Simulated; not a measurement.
# PtSe2: the cost of one run

Program: an electronic-structure code. Level of theory: DFT PBE+D3(BJ), scalar-relativistic, plane waves, PAW. These are calculated values, not measurements.

27 further runs of the same task are left out: 27 set aside as unsound or not needed. Runs told in other sessions of the task aren't counted.

### 1 The structure to begin with

The structure is trigonal, space group P-3m1 (No. 164). The conventional cell has a = 3.566 Å, b = 3.566 Å, c = 23.529 Å, α = 90.00°, β = 90.00°, γ = 120.00°. Pt (site symmetry 3m) has 6 Se at 2.55 Å in its first shell of neighbours. Se (site symmetry 3m) is surrounded by 3 Pt at 2.55 Å and 1 Se at 2.81 Å. Around Se (site symmetry 3m) lie 3 Pt at 2.55 Å.

As a file:

```cif
data_structure
_symmetry_space_group_name_H-M 'P 1'
_symmetry_Int_Tables_number 1
_cell_length_a 3.5659
_cell_length_b 3.5659
_cell_length_c 23.5293
_cell_angle_alpha 90.000
_cell_angle_beta 90.000
_cell_angle_gamma 120.000
_cell_volume 259.11
loop_
_atom_site_label
_atom_site_type_symbol
_atom_site_fract_x
_atom_site_fract_y
_atom_site_fract_z
_atom_site_occupancy
Pt1 Pt 0.00000 0.00000 0.25531 1
Se1 Se 0.33333 0.66667 0.31937 1
Se2 Se 0.33333 0.66667 0.19125 1
Pt2 Pt 0.66667 0.33333 0.50286 1
Se3 Se 0.33333 0.66667 0.56692 1
Se4 Se 0.33333 0.66667 0.43880 1
```

This is the geometry of the first run shown, built on a cell relaxed beforehand with the same method.

### 2 What is varied

Atoms count from 1 in the order of the input.

The upper layer of a bilayer is slid along a line and lifted, both layers rigid.

First coordinate, slide of the upper layer along the long diagonal of the hexagonal surface cell, from Se6 above Se2: 9 values from 0.00 to 5.49 Å, periodic. Second coordinate, distance between the facing planes of atoms: 6 values from 2.81 to 4.61 Å.

Nothing else is relaxed. Energies count from the two layers apart. Points are written as (first, second).

### 3 The run at (0.00 Å, 2.81 Å)

A dipole layer in the vacuum cancels the field that periodic copies would set up if the slab's two faces differ.

input.yaml reads:

```yaml
crystal:
  lattice:
    - [3.5659183294, 0.0, 0.0]
    - [-1.7829591647, 3.0881758611, 0.0]
    - [0.0, 0.0, 23.5292622539]
  atoms:
    - { symbol: Pt, position: [0.0, 0.0, 0.2553125338] }
    - { symbol: Se, position: [0.3333333333, 0.6666666667, 0.3193738523] }
    - { symbol: Se, position: [0.3333333333, 0.6666666667, 0.1912512152] }
    - { symbol: Pt, position: [0.6666666667, 1.3333333333, 0.5028609296] }
    - { symbol: Se, position: [0.3333333333, 0.6666666667, 0.5669222481] }
    - { symbol: Se, position: [0.3333333333, 0.6666666667, 0.4387996111] }
basis:
  ecutwfc: 420
kpoints:
  mp_grid: { grid: [9, 9, 1] }
hamiltonian:
  xc: pbe
  pseudopotentials: { kind: paw, paw: { folder: soft_1 } }
  dispersion: d3bj
scf:
  occupations: { method: gaussian, width: 0.1 }
output:
  forces: true
  eigenvalues: true
efield:
  axis: 3
  dipole_correction: true
  ramp_width: 0.04
```

The run is started by

```
$ dft run input.yaml --threads 2 --pin off --max-ram 6144MiB --backend cpu --events-out ev --progress --plain --runs-dir out
```

**Question.** How long does this run take on 2 threads of Arm Neoverse V1, shared host, and how much memory does it need?

About 8.5 s, with a peak of 0.53 GiB.
